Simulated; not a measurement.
# Sn3Se: a trial structure relaxed, part 2 of 3

Where does Sn3Se go from the start given, anti-ReO3 type (Pm-3m, No. 221)?

DFT PBE, scalar-relativistic, plane waves, PAW.

## Step 3: Coarse relaxation (candidate A)

Input file input.yaml:

```yaml
crystal:
  lattice:
    - [5.0718889946, 0.0, 0.0]
    - [0.0, 5.0718889946, 0.0]
    - [0.0, 0.0, 5.0718889946]
  atoms:
    - { symbol: Sn, position: [0.5, 0.0, 0.0] }
    - { symbol: Sn, position: [0.0, 0.5, 0.0] }
    - { symbol: Sn, position: [0.0, 0.0, 0.5] }
    - { symbol: Se, position: [0.0, 0.0, 0.0] }
basis:
  ecutwfc: 420
kpoints:
  mp_grid: { grid: [4, 4, 4] }
hamiltonian:
  xc: pbe
scf:
  occupations: { method: gaussian, width: 0.1 }
  lower_state_search: "off"
output:
  forces: true
  stress: true
  eigenvalues: true
relax:
  adjacent_minimum: "off"
  f_tol: 0.04
  max_steps: 70
  cell: { stress_tol: 0.4 }
```

Launch:

```bash
$ dft run input.yaml --threads 1 --pin off --max-ram 2560MiB --backend cpu --events-out ev --progress --plain --runs-dir out
```

Output:

```text
Warning: RAYON_NUM_THREADS=1 ignored (pool sized by the plan → 1); use --threads N
Engine: dft, aarch64-unknown-linux-gnu
Pseudopotentials: kind: paw
Pseudopotential: Sn, paw, valence charge 14, recommended cutoff 420 eV (normal), Sn.paw
Pseudopotential: Se, paw, valence charge 16, recommended cutoff 420 eV (normal), Se.paw
Functional definition: PBE
  parameter kappa = 0.804
  parameter beta = 0.06672455060314922
  exchange = pbe_x(kappa = kappa, mu = beta*pi^2/3)
  correlation = pbe_c(beta = beta)
Crystal: 4 atoms, lattice volume = 130.470 Å³
Basis set: ecut = 420 eV, 2517 PW (Γ), exchange–correlation on 72×72×72 points (8 copies of the dense FFT grid, shifted against one another)
Bands: 35, of which v1, the nominal top of the filled ones, is band 29 counted from 1 (28 counted from 0)
Symmetry: 48 space group operations
Space group: Pm-3m (ITA 221), of the structure as read, at distance tolerance 5.1e-5 Å
k-points: 10 of 64
Non-local potential: Sn, projectors of the file, l = 0: 2, l = 1: 2, l = 2: 2, l = 3: 2
Non-local potential: Se, projectors of the file, l = 0: 2, l = 1: 2, l = 2: 3, l = 3: 1
PAW form: soft (Blöchl's): semilocal exchange-correlation on the pseudo side does not see the compensation charge
PAW one-centre angular grid: Sn, 590 points (default); XC on 64 Gauss nodes
PAW one-centre angular grid: Se, 590 points (default); XC on 64 Gauss nodes
Initial density: superposition of atomic densities (neutral atoms: chi_scale 0, normalization atom), corrected by the library's trained network
Initial wavefunctions: pseudopotential atomic-orbital guess
Functional: x = pbe(κ = 0.804, μ = 0.2195149727645171), c = pbe(β = 0.06672455060314922)
SCF iter   1: F=—  HF=-23537.197131 eV  |F-HF|=—  |Δ(HF+E_count)|=         —  Δρ=4.15e-3  dr2=7.49e-2  ethr=1.77e-3  ⟨swp⟩=7.2  Hψ=1627  notcnv=0
preconditioner: auto → LDOS  [insulator: Δε(μ)=0.099 eV  Ē_g=18.203 eV  σ=0.100 eV  W_gap=0.51  n_scr=26 (ndim 8)  ℏωp=22.5 eV  f_vac=0.102  D(μ)=2.66/eV (n_scr^D=18)  ε∞_Penn≈2.5  β→1.0]
SCF iter   2: F=—  HF=-23537.183714 eV  |F-HF|=—  |Δ(HF+E_count)|=   1.34e-2  Δρ=1.78e-3  dr2=7.51e-3  ethr=1.29e-4  ⟨swp⟩=1.9  Hψ=473  notcnv=0  defer=6
SCF iter   3: F=—  HF=-23537.182842 eV  |F-HF|=—  |Δ(HF+E_count)|=   8.72e-4  Δρ=5.66e-4  dr2=7.32e-4  ethr=1.29e-5  ⟨swp⟩=2.1  Hψ=458  notcnv=0  defer=6
SCF iter   4: F=—  HF=-23537.182813 eV  |F-HF|=—  |Δ(HF+E_count)|=   2.95e-5  Δρ=2.50e-4  dr2=1.71e-4  ethr=1.26e-6  ⟨swp⟩=2.0  Hψ=630  notcnv=0  defer=6
SCF iter   5: F=—  HF=-23537.182707 eV  |F-HF|=—  |Δ(HF+E_count)|=   1.06e-4  Δρ=6.68e-5  dr2=1.28e-5  ethr=2.95e-7  ⟨swp⟩=2.0  Hψ=624  notcnv=0  defer=6
SCF iter   6: F=—  HF=-23537.182681 eV  |F-HF|=—  |Δ(HF+E_count)|=   2.60e-5  Δρ=1.63e-5  dr2=6.92e-7  ethr=2.20e-8  ⟨swp⟩=2.3  Hψ=484  notcnv=0  defer=7
SCF iter   7: F=-23537.182681 eV  HF=-23537.182681 eV  |F-HF|=8.88e-9  |Δ(HF+E_count)|=   7.21e-8  Δρ=2.29e-6  dr2=9.51e-9  ethr=1.72e-10  ⟨swp⟩=9.2  Hψ=1623  notcnv=0
SCF 1 converged in 7 iterations: F = -23537.182681 eV  dr2 = 9.51e-9
relax step   1: F+E_penalty+E_count = -23537.18268071 eV  Δ(F+E_penalty+E_count) = +0.000e0 eV  max|allowed force component| = 3.254e-29 eV/Å  Δτ_max = 0.0000 Å  P = +14.689 GPa  Ω = 130.470 Å³  (7 SCF iters, dr2 threshold 1.00e-7 eV, accepted)
Crystal: 4 atoms, lattice volume = 150.496 Å³
Basis set: ecut = 420 eV, 2945 PW (Γ), exchange–correlation on 72×72×72 points (8 copies of the dense FFT grid, shifted against one another)
Initial density: handed on by an earlier stage of this run
Initial wavefunctions: those handed on with the density
iter 1 solved again at ethr=1.58e-4 eV; its pass at ethr=3.10e-3 eV (dr2=9.17e-2 eV) is discarded
SCF iter   1: F=—  HF=-23538.548447 eV  |F-HF|=—  |Δ(HF+E_count)|=         —  Δρ=5.32e-3  dr2=9.02e-2  ethr=1.58e-4  ⟨swp⟩=1.4  Hψ=2168  notcnv=0
preconditioner: auto → LDOS  [metal: Δε(μ)=0.080 eV  Ē_g=17.828 eV  σ=0.100 eV  W_gap=0.39  n_scr=26 (ndim 8)  ℏωp=21.0 eV  f_vac=0.133  D(μ)=2.95/eV (n_scr^D=18)  β→1.0]
SCF iter   2: F=—  HF=-23538.545826 eV  |F-HF|=—  |Δ(HF+E_count)|=   2.62e-3  Δρ=6.42e-3  dr2=1.12e-1  ethr=1.56e-4  ⟨swp⟩=3.2  Hψ=564  notcnv=0
SCF iter   3: F=—  HF=-23538.523014 eV  |F-HF|=—  |Δ(HF+E_count)|=   2.28e-2  Δρ=9.66e-4  dr2=3.47e-3  ethr=1.56e-4  ⟨swp⟩=2.4  Hψ=758  notcnv=0  defer=7
SCF iter   4: F=—  HF=-23538.522545 eV  |F-HF|=—  |Δ(HF+E_count)|=   4.69e-4  Δρ=3.32e-4  dr2=2.34e-4  ethr=5.99e-6  ⟨swp⟩=2.0  Hψ=631  notcnv=0  defer=7
SCF iter   5: F=—  HF=-23538.522475 eV  |F-HF|=—  |Δ(HF+E_count)|=   6.96e-5  Δρ=1.84e-4  dr2=9.79e-5  ethr=4.03e-7  ⟨swp⟩=2.0  Hψ=629  notcnv=0  defer=7
SCF iter   6: F=—  HF=-23538.522465 eV  |F-HF|=—  |Δ(HF+E_count)|=   9.86e-6  Δρ=5.13e-5  dr2=8.36e-6  ethr=1.69e-7  ⟨swp⟩=2.0  Hψ=410  notcnv=0  defer=7
SCF iter   7: F=-23538.522463 eV  HF=-23538.522464 eV  |F-HF|=2.14e-7  |Δ(HF+E_count)|=   1.56e-6  Δρ=6.94e-6  dr2=1.49e-7  ethr=6.90e-10  ⟨swp⟩=7.8  Hψ=1772  notcnv=0
SCF 2 converged in 7 iterations: F = -23538.522463 eV  dr2 = 1.49e-7
relax step   2: F+E_penalty+E_count = -23538.52246336 eV  Δ(F+E_penalty+E_count) = -1.340e0 eV  max|allowed force component| = 7.978e-30 eV/Å  Δτ_max = 0.0000 Å  P = +7.606 GPa  Ω = 150.496 Å³  energy of the carried Pulay correction = -4.192e-3 eV  (7 SCF iters, dr2 threshold 4.00e-7 eV, accepted)
Crystal: 4 atoms, lattice volume = 172.474 Å³
Basis set: ecut = 420 eV, 3407 PW (Γ), exchange–correlation on 72×72×72 points (8 copies of the dense FFT grid, shifted against one another)
iter 1 solved again at ethr=9.64e-6 eV; its pass at ethr=3.10e-3 eV (dr2=5.59e-3 eV) is discarded
SCF iter   1: F=—  HF=-23539.159259 eV  |F-HF|=—  |Δ(HF+E_count)|=         —  Δρ=1.85e-3  dr2=5.36e-3  ethr=9.64e-6  ⟨swp⟩=2.6  Hψ=2521  notcnv=0
preconditioner: auto → LDOS  [metal: Δε(μ)=0.065 eV  Ē_g=5.952 eV  σ=0.100 eV  W_gap=0.35  n_scr=32 (ndim 8)  ℏωp=11.3 eV  f_vac=0.166  D(μ)=3.24/eV (n_scr^D=18)  β→1.0]
SCF iter   2: F=—  HF=-23539.158465 eV  |F-HF|=—  |Δ(HF+E_count)|=   7.93e-4  Δρ=3.52e-4  dr2=1.99e-4  ethr=9.24e-6  ⟨swp⟩=2.0  Hψ=646  notcnv=0
SCF iter   3: F=—  HF=-23539.158539 eV  |F-HF|=—  |Δ(HF+E_count)|=   7.37e-5  Δρ=1.91e-4  dr2=7.89e-5  ethr=3.43e-7  ⟨swp⟩=2.3  Hψ=647  notcnv=0
SCF iter   4: F=—  HF=-23539.158495 eV  |F-HF|=—  |Δ(HF+E_count)|=   4.36e-5  Δρ=7.65e-5  dr2=1.64e-5  ethr=1.36e-7  ⟨swp⟩=2.0  Hψ=641  notcnv=0
SCF iter   5: F=—  HF=-23539.158496 eV  |F-HF|=—  |Δ(HF+E_count)|=   1.05e-6  Δρ=4.46e-5  dr2=5.66e-6  ethr=2.83e-8  ⟨swp⟩=2.0  Hψ=581  notcnv=0
SCF iter   6: F=-23539.158496 eV  HF=-23539.158496 eV  |F-HF|=6.36e-8  |Δ(HF+E_count)|=   7.46e-7  Δρ=8.58e-6  dr2=1.67e-7  ethr=6.90e-10  ⟨swp⟩=5.4  Hψ=1809  notcnv=0
SCF 3 converged in 6 iterations: F = -23539.158496 eV  dr2 = 1.67e-7
relax step   3: F+E_penalty+E_count = -23539.15849560 eV  Δ(F+E_penalty+E_count) = -6.360e-1 eV  max|allowed force component| = 7.798e-30 eV/Å  Δτ_max = 0.0000 Å  P = +2.071 GPa  Ω = 172.474 Å³  energy of the carried Pulay correction = -8.161e-3 eV  (6 SCF iters, dr2 threshold 4.00e-7 eV, accepted)
Crystal: 4 atoms, lattice volume = 182.422 Å³
Basis set: ecut = 420 eV, 3575 PW (Γ), exchange–correlation on 72×72×72 points (8 copies of the dense FFT grid, shifted against one another)
iter 1 solved again at ethr=3.25e-6 eV; its pass at ethr=3.10e-3 eV (dr2=1.89e-3 eV) is discarded
SCF iter   1: F=—  HF=-23539.229687 eV  |F-HF|=—  |Δ(HF+E_count)|=         —  Δρ=6.97e-4  dr2=1.14e-3  ethr=3.25e-6  ⟨swp⟩=2.9  Hψ=2183  notcnv=0
preconditioner: auto → LDOS  [metal: Δε(μ)=0.059 eV  Ē_g=5.781 eV  σ=0.100 eV  W_gap=0.32  n_scr=32 (ndim 8)  ℏωp=11.0 eV  f_vac=0.186  D(μ)=3.45/eV (n_scr^D=18)  β→1.0]
SCF iter   2: F=—  HF=-23539.229318 eV  |F-HF|=—  |Δ(HF+E_count)|=   3.70e-4  Δρ=3.01e-4  dr2=1.97e-4  ethr=1.96e-6  ⟨swp⟩=2.0  Hψ=641  notcnv=0
SCF iter   3: F=—  HF=-23539.229313 eV  |F-HF|=—  |Δ(HF+E_count)|=   4.61e-6  Δρ=1.35e-4  dr2=4.84e-5  ethr=3.40e-7  ⟨swp⟩=2.0  Hψ=641  notcnv=0
SCF iter   4: F=—  HF=-23539.229303 eV  |F-HF|=—  |Δ(HF+E_count)|=   9.84e-6  Δρ=3.32e-5  dr2=3.91e-6  ethr=8.35e-8  ⟨swp⟩=2.9  Hψ=648  notcnv=0
SCF iter   5: F=—  HF=-23539.229303 eV  |F-HF|=—  |Δ(HF+E_count)|=   6.61e-9  Δρ=1.98e-5  dr2=1.30e-6  ethr=6.73e-9  ⟨swp⟩=2.0  Hψ=641  notcnv=0
SCF iter   6: F=-23539.229303 eV  HF=-23539.229303 eV  |F-HF|=1.23e-8  |Δ(HF+E_count)|=   2.34e-7  Δρ=3.70e-6  dr2=2.66e-8  ethr=6.90e-10  ⟨swp⟩=5.3  Hψ=1826  notcnv=0
SCF 4 converged in 6 iterations: F = -23539.229303 eV  dr2 = 2.66e-8
relax step   4: F+E_penalty+E_count = -23539.22930289 eV  Δ(F+E_penalty+E_count) = -7.081e-2 eV  max|allowed force component| = 7.494e-29 eV/Å  Δτ_max = 0.0000 Å  P = +0.330 GPa  Ω = 182.422 Å³  energy of the carried Pulay correction = -9.777e-3 eV  (6 SCF iters, dr2 threshold 4.00e-7 eV, accepted)
Basis set: ecut = 420 eV, 3575 PW (Γ), exchange–correlation on 80×80×80 points (8 copies of the dense FFT grid, shifted against one another)
Initial wavefunctions: pseudopotential atomic-orbital guess (no wavefunctions were taken with the density)
iter 1 solved again at ethr=5.89e-7 eV; its pass at ethr=3.10e-3 eV (dr2=3.42e-4 eV) is discarded
SCF iter   1: F=—  HF=-23539.231466 eV  |F-HF|=—  |Δ(HF+E_count)|=         —  Δρ=7.68e-4  dr2=4.04e-5  ethr=5.89e-7  ⟨swp⟩=3.0  Hψ=2190  notcnv=0
preconditioner: auto → LDOS  [metal: Δε(μ)=0.058 eV  Ē_g=5.782 eV  σ=0.100 eV  W_gap=0.31  n_scr=32 (ndim 8)  ℏωp=11.0 eV  f_vac=0.180  D(μ)=3.43/eV (n_scr^D=18)  β→1.0]
SCF iter   2: F=—  HF=-23539.243146 eV  |F-HF|=—  |Δ(HF+E_count)|=   1.17e-2  Δρ=6.71e-5  dr2=1.34e-5  ethr=6.96e-8  ⟨swp⟩=2.1  Hψ=646  notcnv=0
SCF iter   3: F=—  HF=-23539.243070 eV  |F-HF|=—  |Δ(HF+E_count)|=   7.57e-5  Δρ=5.65e-5  dr2=2.94e-6  ethr=2.30e-8  ⟨swp⟩=2.0  Hψ=641  notcnv=0
SCF iter   4: F=—  HF=-23539.243125 eV  |F-HF|=—  |Δ(HF+E_count)|=   5.50e-5  Δρ=1.65e-5  dr2=2.43e-7  ethr=5.06e-9  ⟨swp⟩=2.0  Hψ=641  notcnv=0
SCF iter   5: F=—  HF=-23539.243131 eV  |F-HF|=—  |Δ(HF+E_count)|=   5.78e-6  Δρ=3.80e-6  dr2=5.90e-8  ethr=4.20e-10  ⟨swp⟩=3.0  Hψ=656  notcnv=0
SCF iter   6: F=—  HF=-23539.243131 eV  |F-HF|=—  |Δ(HF+E_count)|=   4.82e-8  Δρ=1.19e-6  dr2=2.90e-9  ethr=1.02e-10  ⟨swp⟩=2.9  Hψ=630  notcnv=0
SCF iter   7: F=-23539.243131 eV  HF=-23539.243131 eV  |F-HF|=4.37e-10  |Δ(HF+E_count)|=  5.82e-11  Δρ=2.89e-7  dr2=2.59e-10  ethr=4.41e-12  ⟨swp⟩=4.4  Hψ=1113  notcnv=0
SCF 5 converged in 7 iterations: F = -23539.243131 eV  dr2 = 2.59e-10
relax step   5: F+E_penalty+E_count = -23539.24313065 eV  Δ(F+E_penalty+E_count) = -1.383e-2 eV  max|allowed force component| = 1.229e-29 eV/Å  Δτ_max = 0.0000 Å  P = +0.452 GPa  Ω = 182.422 Å³  stress off target by 4.52e-1 GPa  SCF on the basis re-selected at this cell (its energy is not comparable with the rows above)  (7 SCF iters)
basis re-selected at this cell: Δ(F+E_penalty+E_count) = -1.383e-2 eV, ΔP = +0.122 GPa vs the last step (what re-selecting the basis moved, of the pressure what is left beyond the Pulay correction that the steps carried, after the strain that the cell walked since its last selection, with what the two solves' SCF thresholds leave and, on support functions, any second-order correction that the steps lacked; it is no measure of the basis error at this ecutwfc). The dense FFT grid was sized anew with the basis: this SCF ran on 40×40×40 points, the steps before it on 36×36×36, so part of this shift can come from that change (see relax.cell in the input reference). This SCF's stress stands 4.52e-1 GPa from its target on what of the cell is left free (relax.cell.stress_tol is 4.00e-1 GPa) and its largest allowed force component is 1.23e-29 eV/Å (relax.f_tol is 4.00e-2 eV/Å): not within both, so this SCF does not close the relaxation
Crystal: 4 atoms, lattice volume = 185.408 Å³
Basis set: ecut = 420 eV, 3695 PW (Γ), exchange–correlation on 80×80×80 points (8 copies of the dense FFT grid, shifted against one another)
iter 1 solved again at ethr=5.91e-7 eV; its pass at ethr=3.10e-3 eV (dr2=3.43e-4 eV) is discarded
SCF iter   1: F=—  HF=-23539.247456 eV  |F-HF|=—  |Δ(HF+E_count)|=         —  Δρ=1.96e-4  dr2=1.03e-4  ethr=5.91e-7  ⟨swp⟩=3.0  Hψ=1976  notcnv=0
preconditioner: auto → LDOS  [metal: Δε(μ)=0.057 eV  Ē_g=5.731 eV  σ=0.100 eV  W_gap=0.31  n_scr=32 (ndim 8)  ℏωp=10.9 eV  f_vac=0.183  D(μ)=3.52/eV (n_scr^D=18)  β→1.0]
SCF iter   2: F=—  HF=-23539.247397 eV  |F-HF|=—  |Δ(HF+E_count)|=   5.90e-5  Δρ=1.15e-4  dr2=3.91e-5  ethr=1.78e-7  ⟨swp⟩=2.8  Hψ=715  notcnv=0
SCF iter   3: F=—  HF=-23539.247388 eV  |F-HF|=—  |Δ(HF+E_count)|=   8.64e-6  Δρ=4.24e-5  dr2=5.84e-6  ethr=6.74e-8  ⟨swp⟩=3.0  Hψ=675  notcnv=0
SCF iter   4: F=—  HF=-23539.247387 eV  |F-HF|=—  |Δ(HF+E_count)|=   1.23e-6  Δρ=1.25e-5  dr2=5.29e-7  ethr=1.01e-8  ⟨swp⟩=2.0  Hψ=630  notcnv=0
SCF iter   5: F=-23539.247387 eV  HF=-23539.247387 eV  |F-HF|=5.52e-9  |Δ(HF+E_count)|=   1.37e-8  Δρ=4.96e-6  dr2=7.42e-8  ethr=6.90e-10  ⟨swp⟩=6.5  Hψ=1374  notcnv=0
SCF 6 converged in 5 iterations: F = -23539.247387 eV  dr2 = 7.42e-8
relax step   6: F+E_penalty+E_count = -23539.24738692 eV  Δ(F+E_penalty+E_count) = -4.256e-3 eV  max|allowed force component| = 3.205e-29 eV/Å  Δτ_max = 0.0000 Å  P = +0.041 GPa  Ω = 185.408 Å³  energy of the carried Pulay correction = -2.833e-4 eV  (5 SCF iters, dr2 threshold 4.00e-7 eV, accepted)
iter 1 solved again at ethr=4.54e-7 eV; its pass at ethr=3.10e-3 eV (dr2=2.63e-4 eV) is discarded
SCF iter   1: F=—  HF=-23539.241781 eV  |F-HF|=—  |Δ(HF+E_count)|=         —  Δρ=2.02e-4  dr2=4.18e-6  ethr=4.54e-7  ⟨swp⟩=3.2  Hψ=2197  notcnv=0
preconditioner: auto → LDOS  [metal: Δε(μ)=0.057 eV  Ē_g=5.731 eV  σ=0.100 eV  W_gap=0.30  n_scr=32 (ndim 8)  ℏωp=10.9 eV  f_vac=0.182  D(μ)=3.51/eV (n_scr^D=18)  β→1.0]
SCF iter   2: F=—  HF=-23539.247648 eV  |F-HF|=—  |Δ(HF+E_count)|=   5.87e-3  Δρ=1.20e-5  dr2=1.34e-6  ethr=7.20e-9  ⟨swp⟩=3.7  Hψ=699  notcnv=0
SCF iter   3: F=—  HF=-23539.247639 eV  |F-HF|=—  |Δ(HF+E_count)|=   8.86e-6  Δρ=1.04e-5  dr2=4.08e-7  ethr=2.31e-9  ⟨swp⟩=2.0  Hψ=425  notcnv=0
SCF iter   4: F=—  HF=-23539.247649 eV  |F-HF|=—  |Δ(HF+E_count)|=   9.63e-6  Δρ=5.28e-6  dr2=1.34e-7  ethr=7.04e-10  ⟨swp⟩=2.1  Hψ=580  notcnv=0
SCF iter   5: F=—  HF=-23539.247649 eV  |F-HF|=—  |Δ(HF+E_count)|=   3.94e-7  Δρ=1.31e-6  dr2=3.15e-9  ethr=2.31e-10  ⟨swp⟩=2.1  Hψ=644  notcnv=0
SCF iter   6: F=-23539.247649 eV  HF=-23539.247649 eV  |F-HF|=1.02e-9  |Δ(HF+E_count)|=   6.43e-8  Δρ=3.65e-7  dr2=2.05e-10  ethr=4.41e-12  ⟨swp⟩=5.5  Hψ=1198  notcnv=0
SCF 7 converged in 6 iterations: F = -23539.247649 eV  dr2 = 2.05e-10
relax step   7: F+E_penalty+E_count = -23539.24764917 eV  Δ(F+E_penalty+E_count) = -2.622e-4 eV  max|allowed force component| = 4.444e-29 eV/Å  Δτ_max = 0.0000 Å  P = +0.041 GPa  Ω = 185.408 Å³  stress off target by 4.09e-2 GPa  SCF on the basis re-selected at this cell (its energy is not comparable with the rows above)  (6 SCF iters)
basis re-selected at this cell: Δ(F+E_penalty+E_count) = -2.622e-4 eV, ΔP = -0.001 GPa vs the last step (what re-selecting the basis moved, of the pressure what is left beyond the Pulay correction that the steps carried, after the strain that the cell walked since its last selection, with what the two solves' SCF thresholds leave and, on support functions, any second-order correction that the steps lacked; it is no measure of the basis error at this ecutwfc). This SCF's stress stands 4.09e-2 GPa from its target on what of the cell is left free (relax.cell.stress_tol is 4.00e-1 GPa) and its largest allowed force component is 4.44e-29 eV/Å (relax.f_tol is 4.00e-2 eV/Å): within both
SCF converged after 6 iterations
Free energy (F): -23539.247649 eV
Harris-Foulkes:  -23539.247649 eV  (|F-HF|=1.02e-9)
Internal energy: -23539.230081 eV  (E = F + TS)
E sigma→0 (E₀):  -23539.238865 eV
Entropy (-TS):   -0.017568 eV (-4.392 meV/atom)
Fermi energy:    4.500757 eV
--- Per-component energies (eV) ---
  E_band       = -971.372001
  E_kinetic    = 670.616952
  E_local      = -8072.602798  (includes V_loc(G=0)·N_el)
  E_nonlocal   = -694.988938
  E_hartree    = 4168.755310
  E_xc         = -1250.255918
  E_vxc        = -382.624577  (∫ρ·V_xc dr)
  E_paw        = -14309.378787  (= ΣΔE_a)
  E_vpaw       = -829.282233  (= ΣTr[D̂ρ^β])
  E_aug_tail   = -0.000587  (compensation charges beyond the density's cutoff)
  E_ewald      = -4051.375315
  E_smearing   = -0.017568  (= −TS)
  E_closure    = 0.000000  (closes the sum)
  Σ components = -23539.247649   (vs F -23539.247649, Δ=0.00e0)
--- Forces (eV/Å), atoms counted from 1 ---
  atom   1  Sn     0.00000000     0.00000000    -0.00000000
  atom   2  Sn     0.00000000    -0.00000000     0.00000000
  atom   3  Sn     0.00000000     0.00000000     0.00000000
  atom   4  Se     0.00000000    -0.00000000     0.00000000
  max |Σ_I F_I| component: 5.78e-29 eV/Å
--- Stress (GPa, compression-positive) ---
        0.040892       0.000000      -0.000000
        0.000000       0.040892      -0.000000
       -0.000000      -0.000000       0.040892
  P = ⅓ Tr σ = 0.0409 GPa (0.409 kbar)
--- Band table (eV; the first three rows and the last of 10) ---
  k-point 0: bands = ["-43.6117", "-43.6117", "-43.6045", "-43.6045", "-43.6045", "-17.5206", "-17.4618", "-17.4618", "-17.4618", "-17.4607", "-17.4607", "-17.4249", "-17.4249", "-17.4249", "-17.4234", "-17.4234", "-17.4173", "-17.4173", "-17.4173", "-17.4055", "-9.3667", "-2.1336", "-1.7419", "-1.7419", "-0.5479", "-0.5479", "-0.5479", "5.1897", "5.1897", "5.1897", "5.5998", "5.5998", "5.5998", "8.0821", "8.9548"]
  k-point 1: bands = ["-43.6117", "-43.6117", "-43.6045", "-43.6045", "-43.6045", "-17.5122", "-17.4662", "-17.4616", "-17.4607", "-17.4565", "-17.4565", "-17.4304", "-17.4304", "-17.4249", "-17.4233", "-17.4211", "-17.4175", "-17.4173", "-17.4173", "-17.4077", "-9.3463", "-2.8950", "-1.9773", "-1.7176", "-0.4791", "-0.4791", "1.2669", "4.7107", "4.8094", "4.8094", "5.1758", "5.4478", "5.4478", "8.1772", "8.8474"]
  k-point 2: bands = ["-43.6117", "-43.6117", "-43.6045", "-43.6045", "-43.6045", "-17.5007", "-17.4747", "-17.4614", "-17.4607", "-17.4436", "-17.4436", "-17.4436", "-17.4436", "-17.4249", "-17.4232", "-17.4176", "-17.4174", "-17.4174", "-17.4174", "-17.4112", "-9.3253", "-3.4006", "-1.9654", "-1.6927", "-0.4056", "-0.4056", "3.4396", "4.3614", "4.4033", "4.4033", "4.8460", "5.4600", "5.4600", "5.5628", "9.2354"]
  k-point 9: bands = ["-43.6116", "-43.6116", "-43.6045", "-43.6045", "-43.6045", "-17.4789", "-17.4789", "-17.4789", "-17.4445", "-17.4445", "-17.4445", "-17.4437", "-17.4437", "-17.4437", "-17.4243", "-17.4145", "-17.4145", "-17.4119", "-17.4119", "-17.4119", "-9.2519", "-3.2172", "-3.2172", "-3.2172", "2.6400", "2.6400", "2.6400", "3.6342", "3.6342", "3.6342", "5.2352", "5.8604", "5.8604", "7.3135", "7.4234"]
--- Relaxed structure (5 steps of the walk, 5 accepted, 2 SCFs on fresh bases) ---
  F+E_penalty+E_count = -23539.24764917 eV   max|allowed force component| = 4.444e-29 eV/Å   (the final SCF, on the basis selected at the relaxed cell)
  cell:  # Å, volume = 185.4078 Å³
    - [5.702203030092821, 2.808647835564719e-33, -1.0913603018194337e-33]
    - [5.3765544280810337e-33, 5.702203030092821, -2.5679065925163143e-34]
    - [-6.419766481290786e-35, -2.5679065925163143e-34, 5.702203030092821]
  atoms:
    - { symbol: Sn, position: [0.49999999999999994, -8.638375543017976e-48, -1.5117157200281459e-47] }
    - { symbol: Sn, position: [-5.302765184822916e-47, 0.49999999999999994, 1.367119149212158e-47] }
    - { symbol: Sn, position: [-7.963368815484192e-47, 1.1511597606367087e-47, 0.49999999999999994] }
    - { symbol: Se, position: [6.779583744096104e-47, -1.438996300877707e-47, -1.223146855746051e-47] }
```

Wall time 30 s (1 thread of Arm Neoverse V1, shared host); peak memory 0.42 GiB.

Step by step:

```
step  E - E(step 1) (eV/cell)  largest force component (eV/Å)  pressure (GPa)  volume (Å³)
   1                   0.0000                          0.0000           14.69       130.47
   2                  -1.3398                          0.0000            7.61       150.50
   3                  -1.9758                          0.0000            2.07       172.47
   4                  -2.0466                          0.0000            0.33       182.42
   5                  -2.0605                          0.0000            0.45       182.42
   6                  -2.0647                          0.0000            0.04       185.41
   7                  -2.0650                          0.0000            0.04       185.41
```

Step 1 is the start. Steps 5, 7 each repeat the geometry before them on a plane-wave basis chosen anew, so the energy can jump there without any move.

|  | before | after | change |
| --- | --- | --- | --- |
| a (Å) | 5.072 | 5.702 | +12.4 % |
| b (Å) | 5.072 | 5.702 | +12.4 % |
| c (Å) | 5.072 | 5.702 | +12.4 % |
| volume (Å³/atom) | 32.62 | 46.35 | +42.1 % |
| shortest distance (Å) | 2.536 | 2.851 | +12.4 % |
| space group (0.01 Å) | Pm-3m | Pm-3m | same |

The run keeps the 48 symmetry operations of the start, so it could not have lowered the symmetry.

[end of part 2 of 3]
